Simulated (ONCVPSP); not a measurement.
# Pseudopotential generation for Ga: ONCV, PBEsol

Aim: build the potential from the settings below, then test how well it stands in for the atom: other configurations, scattering, ghost states and the plane-wave cutoff that it needs.

Program: ONCVPSP 4.0.1.1 (patched build). Reference atom: PBEsol, scalar-relativistic, spherical and spin-unpolarised. All values are calculated.

## 1. The design

The settings as typed:

* element: gallium (Ga, Z = 31)
* type: optimised norm-conserving Vanderbilt (ONCV)
* frozen core: [Ne]
* valence charge: 21
* reference configuration: 3s2 3p6 3d10 4s2 4p1
* partial waves: 3s+4s: rc 1.64 bohr, ncon 5, nbas 9, qcut 7.8 1/bohr, 2 projectors; 3p+4p: rc 1.20 bohr, ncon 4, nbas 8, qcut 16.6 1/bohr, 2 projectors; 3d: rc 1.76 bohr, ncon 4, nbas 9, qcut 12.1 1/bohr, 2 projectors, debl 0.5 Ha
* local potential: polynomial inside 0.88 bohr (lpopt 5, dvloc0 0 Ha)
* core correction: Teter function, fcfact 5, rcfact 1.35

The outer shells as boxes (Hund's rule for the drawing; the calculation is spin-unpolarised):

```
[Ne] core
3s [↑↓]
3p [↑↓][↑↓][↑↓]
3d [↑↓][↑↓][↑↓][↑↓][↑↓]
4s [↑↓]
4p [↑ ][  ][  ]
```

An earlier all-electron run gives the scale for the radii.

All-electron outer shells of the reference configuration (PBEsol, scalar-relativistic, ld1.x):

```
shell  level (eV)  outermost node (bohr)  outermost maximum (bohr)
   2s    -1261.21                   0.07                      0.18
   2p    -1098.23                      –                      0.15
   3s     -147.78                   0.27                      0.56
   3p      -98.68                   0.24                      0.56
   3d      -19.16                      –                      0.53
   4s       -8.96                   0.81                      1.90
   4p       -2.57                   0.87                      2.53
```

## 2. Generating the potential

File Ga.dat:

```
# ATOM AND REFERENCE CONFIGURATION
# atsym  z   nc   nv     iexc    psfile
  Ga 31.00    3    5  -116133      upf
#
#   n    l    f
    1    0    2.00
    2    0    2.00
    2    1    6.00
    3    0    2.00
    3    1    6.00
    3    2   10.00
    4    0    2.00
    4    1    1.00
#
# PSEUDOPOTENTIAL AND OPTIMIZATION
# lmax
    2
#
#   l,   rc,      ep,       ncon, nbas, qcut
    0    1.64    0.00    5    9    7.80
    1    1.20    0.00    4    8   16.60
    2    1.76    0.00    4    9   12.10
#
# LOCAL POTENTIAL
# lloc, lpopt,  rc(5),   dvloc0
    4    5    0.88    0.00
#
# VANDERBILT-KLEINMAN-BYLANDER PROJECTORs
# l, nproj, debl
    0    2    0.60
    1    2    2.40
    2    2    0.50
#
# MODEL CORE CHARGE
# icmod, fcfact, rcfact
    3    5.00    1.35
#
# LOG DERIVATIVE ANALYSIS
# epsh1, epsh2, depsh
   -7.00    5.00    0.04
#
# OUTPUT GRID
# rlmax, drl
    6.00    0.01
#
# TEST CONFIGURATIONS
# ncnf
    4
# nvcnf
#   n    l    f
    5
    3    0    2.00
    3    1    6.00
    3    2   10.00
    4    0    2.00
    4    1    0.00
#
    5
    3    0    2.00
    3    1    6.00
    3    2   10.00
    4    0    1.00
    4    1    0.00
#
    5
    3    0    2.00
    3    1    6.00
    3    2   10.00
    4    0    0.00
    4    1    0.00
#
    5
    3    0    2.00
    3    1    5.00
    3    2   10.00
    4    0    2.00
    4    1    1.00
#
```

The run is started by

```sh
$ oncvpsp.x < Ga.dat > Ga.out
```

What the program wrote to Ga.out (without the consistency checks and plot data):

```text
ONCVPSP  (Optimized Norm-Conservinng Vanderbilt PSeudopotential)
scalar-relativistic version 4.0.1.1, modified

#   n    l    f        energy (Ha)
    1    0    2.00    -3.7561965E+02
    2    0    2.00    -4.6348649E+01
    2    1    6.00    -4.0359209E+01
    3    0    2.00    -5.4307204E+00
    3    1    6.00    -3.6264969E+00
    3    2   10.00    -7.0419174E-01
    4    0    2.00    -3.2937413E-01
    4    1    1.00    -9.4479440E-02

Reference configufation results
  iterations    32
  all-electron total energy (Ha)   -1.94245904D+03

Begin loop to  construct optimized pseudo wave functions
and semi-local pseudopoentials for all angular momenta

Calculating optimized projector #   1

 for l=   0

    Fraction of norm inside rc  0.997925
    Optimizing pswf for qcut=   7.81 a_B^-1,  ecut=  30.51 Ha
    Residual kinetic energy error=  1.35D-06 Ha

    Energy error per electron        Cutoff
         Ha          eV             Ha
         0.01000     0.27211       16.34
         0.00100     0.02721       21.03
         0.00010     0.00272       24.88
         0.00001     0.00027       27.92

Calculating optimized projector #   2

 for l=   0

    Fraction of norm inside rc  0.225715
    Optimizing pswf for qcut=   7.81 a_B^-1,  ecut=  30.51 Ha
    Residual kinetic energy error=  1.69D-06 Ha

    Energy error per electron        Cutoff
         Ha          eV             Ha
         0.01000     0.27211       12.04
         0.00100     0.02721       16.59
         0.00010     0.00272       20.31
         0.00001     0.00027       23.44

Calculating optimized projector #   1

 for l=   1

    Fraction of norm inside rc  0.951891
    Optimizing pswf for qcut=  16.60 a_B^-1,  ecut= 137.77 Ha
    Residual kinetic energy error=  4.48D-09 Ha

    Energy error per electron        Cutoff
         Ha          eV             Ha
         0.01000     0.27211       40.40
         0.00100     0.02721       49.37
         0.00010     0.00272       78.58
         0.00001     0.00027       98.23

Calculating optimized projector #   2

 for l=   1

    Fraction of norm inside rc  0.022188
    Optimizing pswf for qcut=  16.60 a_B^-1,  ecut= 137.77 Ha
    Residual kinetic energy error=  6.59D-11 Ha

    Energy error per electron        Cutoff
         Ha          eV             Ha
         0.01000     0.27211       26.13
         0.00100     0.02721       38.38
         0.00010     0.00272       48.48
         0.00001     0.00027       57.78

WARNING wellstate: negative energy specified for n= 4 l=  2
WARNING scattering state with energy  0.25000000
WARNING will be used for the first projector

   Wellstate for l =  2  n =  4
     eigenvalue =   0.2500
     asymptotic potential =   0.7500
     half-point radius =  6.2754

Calculating optimized projector #   1

 for l=   2

    Fraction of norm inside rc  0.959001
    Optimizing pswf for qcut=  12.10 a_B^-1,  ecut=  73.22 Ha
    Residual kinetic energy error=  7.74D-09 Ha

    Energy error per electron        Cutoff
         Ha          eV             Ha
         0.01000     0.27211       39.05
         0.00100     0.02721       46.35
         0.00010     0.00272       52.56
         0.00001     0.00027       57.98

Calculating optimized projector #   2

 for l=   2

    Fraction of norm inside rc  0.032946
    Optimizing pswf for qcut=  12.10 a_B^-1,  ecut=  73.22 Ha
    Residual kinetic energy error=  1.53D-10 Ha

    Energy error per electron        Cutoff
         Ha          eV             Ha
         0.01000     0.27211       29.24
         0.00100     0.02721       39.08
         0.00010     0.00272       47.09
         0.00001     0.00027       53.85

Construct Vanderbilt / Kleinmman-Bylander projectors

B matrix Hermiticity error, ll=   0
   1   2    7.6517E-04

  Orthonormal projector coefficients  9.0479E+00  1.3145E+00

B matrix Hermiticity error, ll=   1
   1   2    3.1439E-04

  Orthonormal projector coefficients  2.8907E+00 -8.6153E-01

B matrix Hermiticity error, ll=   2
   1   2    6.4525E-05

  Orthonormal projector coefficients -5.8559E+00 -2.9774E+00

Model core correction analysis
  based on d2Exc/dn_idn_j

d2excae - all-electron derivatives

   -4.425383D-02   -4.147870D-02   -3.241820D-02   -2.260987D-03
   -8.957859D-04
   -4.147883D-02   -4.022427D-02   -3.200092D-02   -2.684388D-03
   -1.029348D-03
   -3.241849D-02   -3.200109D-02   -3.043060D-02   -6.147932D-03
   -2.484510D-03
   -2.260935D-03   -2.684272D-03   -6.147153D-03   -3.283828D-02
   -2.472083D-02
   -8.957929D-04   -1.029343D-03   -2.484224D-03   -2.471605D-02
   -2.958694D-02

d2excps - pseudofunction derivatives with no core correction

   -6.340129D-02   -4.766177D-02   -2.800189D-02   -3.979950D-03
   -1.278069D-03
   -4.766297D-02   -4.487061D-02   -3.071472D-02   -3.148136D-03
   -1.256759D-03
   -2.800182D-02   -3.071487D-02   -3.090242D-02   -5.752811D-03
   -2.353884D-03
   -3.981318D-03   -3.148071D-03   -5.752052D-03   -3.286205D-02
   -2.471018D-02
   -1.278149D-03   -1.256768D-03   -2.353596D-03   -2.470535D-02
   -2.958439D-02

rms 2nd derivative error    4.535713E-03

rmatch, rhocmatch    0.3394   74.7804

Teter function model core charge with specified parameters

d2excps - pseudofunction derivatives with core correction

   -4.593387D-02   -4.151593D-02   -2.692738D-02   -2.672140D-03
   -1.061859D-03
   -4.151594D-02   -4.149605D-02   -3.005439D-02   -2.720517D-03
   -1.140118D-03
   -2.692744D-02   -3.005449D-02   -3.084722D-02   -5.676064D-03
   -2.328878D-03
   -2.672108D-03   -2.720424D-03   -5.675305D-03   -3.276333D-02
   -2.469519D-02
   -1.061872D-03   -1.140121D-03   -2.328590D-03   -2.469036D-02
   -2.958042D-02

rms 2nd derivative error    1.713667E-03

Pseudoatom total energy -244.076257

Diagnostic tests using Vanderbilt-Kleinman-Bylander pseudopotentials
  1 or more projectors used as specified by nproj input data

   l    rcore       rmatch      e in        delta e   norm test  slope test

   0   1.6463234   1.6963093  -5.4307204   0.0000058   1.0002975   1.0002433
   0   1.6463234   1.6963093  -0.3293741  -0.0000003   1.0000232   1.0000058

   1   1.2062023   1.2428252  -3.6264969   0.0000471   1.0002117   1.0002178
   1   1.2062023   1.2428252  -0.0944794   0.0000072   1.0000824   1.0000612

   2   1.7688496   1.8225557  -0.7041917  -0.0000011   1.0001716   1.0001797
   2   1.7688496   1.8225557   0.2500000   0.0000070   1.0001795   1.0001795

 Testing for bound ghosts
   n   l    E NL Schr. Eq   E Basis Diag.   E Cutoff

   1   0       -5.430715       -5.430714    130.26
   2   0       -0.329374       -0.312839    130.26

   2   1       -3.626450       -3.626447    209.21
   3   1       -0.094472        0.153528    209.21

   3   2       -0.704193       -0.704163    142.10

 Testing for highly-localized positive-energy ghosts
       l    <radius>/rc     E Basis Diag.   E Cutoff

Test configuration 0

   n   l     f        eae           eps        diff
   1   0  2.0000 -375.61965393
   2   0  2.0000  -46.34864928
   2   1  6.0000  -40.35920948
   3   0  2.0000   -5.43072042   -5.43071462    5.80D-06
   3   1  6.0000   -3.62649692   -3.62644985    4.71D-05
   3   2 10.0000   -0.70419174   -0.70419288   -1.14D-06
   4   0  2.0000   -0.32937413   -0.32937445   -3.20D-07
   4   1  1.0000   -0.09447944   -0.09447227    7.17D-06

    Total energies and differences
      AE_ref= -1.94245904D+03  AE_tst= -1.94245904D+03  dif=  0.00D+00
      PS_ref= -2.44076257D+02  PS_tst= -2.44076257D+02  dif=  5.39D-11
      PSP excitation error= -5.39D-11

Test configuration 1

   n   l     f        eae           eps        diff
   1   0  2.0000 -375.92733777
   2   0  2.0000  -46.65355864
   2   1  6.0000  -40.66447422
   3   0  2.0000   -5.73608184   -5.73628323   -2.01D-04
   3   1  6.0000   -3.93199529   -3.93214391   -1.49D-04
   3   2 10.0000   -1.00907077   -1.00948980   -4.19D-04
   4   0  2.0000   -0.60131681   -0.60127041    4.64D-05

    Total energies and differences
      AE_ref= -1.94245904D+03  AE_tst= -1.94225032D+03  dif=  2.09D-01
      PS_ref= -2.44076257D+02  PS_tst= -2.43867518D+02  dif=  2.09D-01
      PSP excitation error= -1.14D-05

Test configuration 2

   n   l     f        eae           eps        diff
   1   0  2.0000 -376.37605627
   2   0  2.0000  -47.09223196
   2   1  6.0000  -41.10399110
   3   0  2.0000   -6.17882276   -6.18286245   -4.04D-03
   3   1  6.0000   -4.37474556   -4.37711863   -2.37D-03
   3   2 10.0000   -1.44746884   -1.44978387   -2.32D-03
   4   0  1.0000   -0.95668758   -0.95671309   -2.55D-05

    Total energies and differences
      AE_ref= -1.94245904D+03  AE_tst= -1.94147356D+03  dif=  9.85D-01
      PS_ref= -2.44076257D+02  PS_tst= -2.43090716D+02  dif=  9.86D-01
      PSP excitation error= -5.93D-05

Test configuration 3

psatom: WARNING lschvkbb convergence error n,l,iter=   3   1   4
ea(ii),et,emin,emax -1.028571E-01 -1.131428E-01 -1.131428E-01 -1.131428E-01
run_config: WARNING for fully non-local PS atom, stg. 1
 WARNING no output for configuration 4

Test configuration 4

   n   l     f        eae           eps        diff
   1   0  2.0000 -376.54248108
   2   0  2.0000  -47.14642705
   2   1  6.0000  -41.17105247
   3   0  2.0000   -6.15185070   -6.19534344   -4.35D-02
   3   1  5.0000   -4.33986431   -4.36622661   -2.64D-02
   3   2 10.0000   -1.38249222   -1.37055911    1.19D-02
   4   0  2.0000   -0.71452405   -0.71636459   -1.84D-03
   4   1  1.0000   -0.41023072   -0.41062364   -3.93D-04

    Total energies and differences
      AE_ref= -1.94245904D+03  AE_tst= -1.93848881D+03  dif=  3.97D+00
      PS_ref= -2.44076257D+02  PS_tst= -2.40091285D+02  dif=  3.98D+00
      PSP excitation error= -1.47D-02
```


The projector energies used in the d channel were -0.704, 0.250 Ha; the program set a typed value aside.

Partial waves on a coarse radial grid (AE all-electron, PS pseudo):

| r (bohr) | 3d AE | 3d PS |
| --- | --- | --- |
| 0.088 | 0.1091 | 0.0093 |
| 0.176 | 0.4173 | 0.0693 |
| 0.264 | 0.7285 | 0.2098 |
| 0.352 | 0.9466 | 0.4263 |
| 0.440 | 1.0619 | 0.6838 |
| 0.528 | 1.0959 | 0.9300 |
| 0.616 | 1.0761 | 1.1155 |
| 0.704 | 1.0246 | 1.2104 |
| 0.792 | 0.9568 | 1.2101 |
| 0.880 | 0.8822 | 1.1342 |
| 0.968 | 0.8066 | 1.0131 |
| 1.056 | 0.7333 | 0.8780 |
| 1.144 | 0.6641 | 0.7516 |
| 1.232 | 0.5998 | 0.6451 |
| 1.320 | 0.5407 | 0.5605 |
| 1.408 | 0.4869 | 0.4938 |
| 1.496 | 0.4381 | 0.4398 |
| 1.584 | 0.3940 | 0.3942 |
| 1.672 | 0.3542 | 0.3542 |
| 1.760 | 0.3184 | 0.3184 |
| 1.848 | 0.2862 | 0.2862 |
| 1.936 | 0.2573 | 0.2572 |
| 2.024 | 0.2313 | 0.2312 |
| 2.112 | 0.2079 | 0.2079 |
| 2.200 | 0.1869 | 0.1869 |
| 2.288 | 0.1680 | 0.1680 |

Densities times 4π (e/bohr³); a dash where the program caps the true core:

| r (bohr) | pseudo valence | true core | model core |
| --- | --- | --- | --- |
| 0.088 | 36.83 | – | 332.5 |
| 0.264 | 63.59 | 298.9 | 126.1 |
| 0.440 | 81.13 | 10.75 | 14.3 |
| 0.616 | 66.81 | 0.3284 | 0.145 |
| 0.792 | 37.67 | 0.009837 | 0.006523 |
| 0.968 | 16.18 | 0.0002987 | 0.0002622 |
| 1.144 | 6.323 | 9.41e-06 | 9.122e-07 |
| 1.320 | 2.771 | 3.466e-07 | 9.657e-06 |
| 1.496 | 1.486 | 0 | 0 |
| 1.672 | 0.9266 | 0 | 0 |
| 1.848 | 0.6296 | 0 | 0 |
| 2.024 | 0.4504 | 0 | 0 |
| 2.200 | 0.332 | 0 | 0 |

## 3. Transferability, from the output's test configurations

1 test gave no usable energy difference (3s2 3p6 3d10 4s0 4p0).

The tests as a table, with energies relative to 3s2 3p6 3d10 4s2 4p1.

| valence configuration | charge | ΔE all-electron (eV) | error AE − PS (meV) |
| --- | --- | --- | --- |
| 3s2 3p6 3d10 4s2 4p0 | +1 | 5.680 | -0.3 |
| 3s2 3p6 3d10 4s1 4p0 | +2 | 26.816 | -1.6 |
| 3s2 3p5 3d10 4s2 4p1 | +1 | 108.037 | -400 |

## 4. Logarithmic derivatives

Taken from the files of the generation run. The phase is arctan(r·R′/R) of the radial function R, unwrapped, with energies in Ha. A pole is an energy at which the radial function vanishes at the test radius. The pseudo phase is shifted by a multiple of π to meet the all-electron one at the reference energy. Levels narrower than the energy grid can be missing from the poles. The last column is the largest difference on the grid between −0.5 and +0.5 Ha.

| channel | radius (bohr) | reference (Ha) | poles AE | poles PS | window around the reference with phases within 0.05 rad (Ha) | largest difference near zero (rad) |
| --- | --- | --- | --- | --- | --- | --- |
| s | 1.67 | -0.33 | -5.40, 3.06 | -5.40, 3.03 | the whole range | 0.000 |
| p | 1.22 | -0.09 | -3.05 | -3.05 | the whole range | 0.000 |
| d | 1.79 | -0.70 | -0.56, 4.40 | -0.56, 4.45 | the whole range | 0.000 |

Phases (rad) along the scan:

| E (Ha) | s AE | s PS | d AE | d PS |
| --- | --- | --- | --- | --- |
| -6.96 | 1.351 | 1.351 | 1.397 | 1.397 |
| -6.32 | 1.326 | 1.326 | 1.387 | 1.387 |
| -5.68 | 1.234 | 1.234 | 1.375 | 1.375 |
| -5.04 | -1.785 | -1.785 | 1.360 | 1.360 |
| -4.40 | -1.841 | -1.841 | 1.342 | 1.342 |
| -3.76 | -1.886 | -1.887 | 1.319 | 1.319 |
| -3.12 | -1.946 | -1.946 | 1.288 | 1.288 |
| -2.48 | -2.036 | -2.036 | 1.240 | 1.240 |
| -1.84 | -2.198 | -2.198 | 1.154 | 1.154 |
| -1.20 | -2.549 | -2.549 | 0.869 | 0.869 |
| -0.56 | -3.320 | -3.320 | -1.575 | -1.575 |
| 0.08 | -4.046 | -4.047 | -2.008 | -2.008 |
| 0.72 | -4.369 | -4.369 | -2.475 | -2.475 |
| 1.36 | -4.523 | -4.524 | -3.525 | -3.524 |
| 2.00 | -4.614 | -4.615 | -4.218 | -4.217 |
| 2.64 | -4.678 | -4.680 | -4.467 | -4.466 |
| 3.28 | -4.730 | -4.733 | -4.588 | -4.587 |
| 3.92 | -4.778 | -4.783 | -4.666 | -4.663 |
| 4.56 | -4.829 | -4.839 | -4.727 | -4.722 |

## 5. Plane-wave cutoff and ghosts

From the same output: the cutoffs (Ha) at which the residual kinetic energy of the hardest occupied pseudo-wave falls to 1 and 0.1 mHa per electron are 49 Ha and 79 Ha.

The program's own ghost test: no bound ghost flagged; no localised positive-energy state flagged.

Cutoff (Ha) at which the first wave of each channel reaches a given error (Ha per electron):

| error | s | p | d |
| --- | --- | --- | --- |
| 1.0e-02 | 16.3 | 40.4 | 39.0 |
| 3.2e-03 | 18.7 | 45.1 | 42.8 |
| 1.0e-03 | 21.0 | 49.4 | 46.3 |
| 3.2e-04 | 23.0 | 54.4 | 49.7 |
| 1.0e-04 | 24.9 | 78.6 | 52.6 |
| 3.2e-05 | 26.4 | 89.7 | 55.6 |
| 1.0e-05 | 27.9 | 98.2 | 58.0 |

## 6. Results

| quantity | value |
| --- | --- |
| cutoffs for 1 and 0.1 mHa per electron, occupied waves | 49 Ha and 79 Ha |
| bound ghosts | none found |
| GHOST(+) flags | none at low energy |
| largest test error (AE − PS) | -400 meV, for 3s2 3p5 3d10 4s2 4p1 (1 test unsolved) |
| largest phase difference near zero energy, channels read | 0.000 rad |
| rms error of d²Exc/dn², without and with the model core | 4.54 and 1.71 mHa |
| projector energies reset by the program | d: -0.704, 0.250 Ha |

**Reading.** The worst unpolarised test, 3s2 3p5 3d10 4s2 4p1, is off by 400 meV on 108.0 eV; by total energies transferability rates as poor. That test lies far up in energy; among those under 40 eV, nearer to bonding, the largest error is 1.6 meV. Of the tests 1 gave no usable energy difference, which is a warning in itself. The potential is hard: the looser tolerance needs 49 Ha. No bound ghost shows below the valence levels. Near zero energy the phases of the channels with partial waves agree within 0.001 rad.

Timing: a run of the ONCVPSP calculation behind this took 4.7 s on one thread of Intel Xeon Platinum 8488C. The machine was shared with other jobs, which can slow a run.
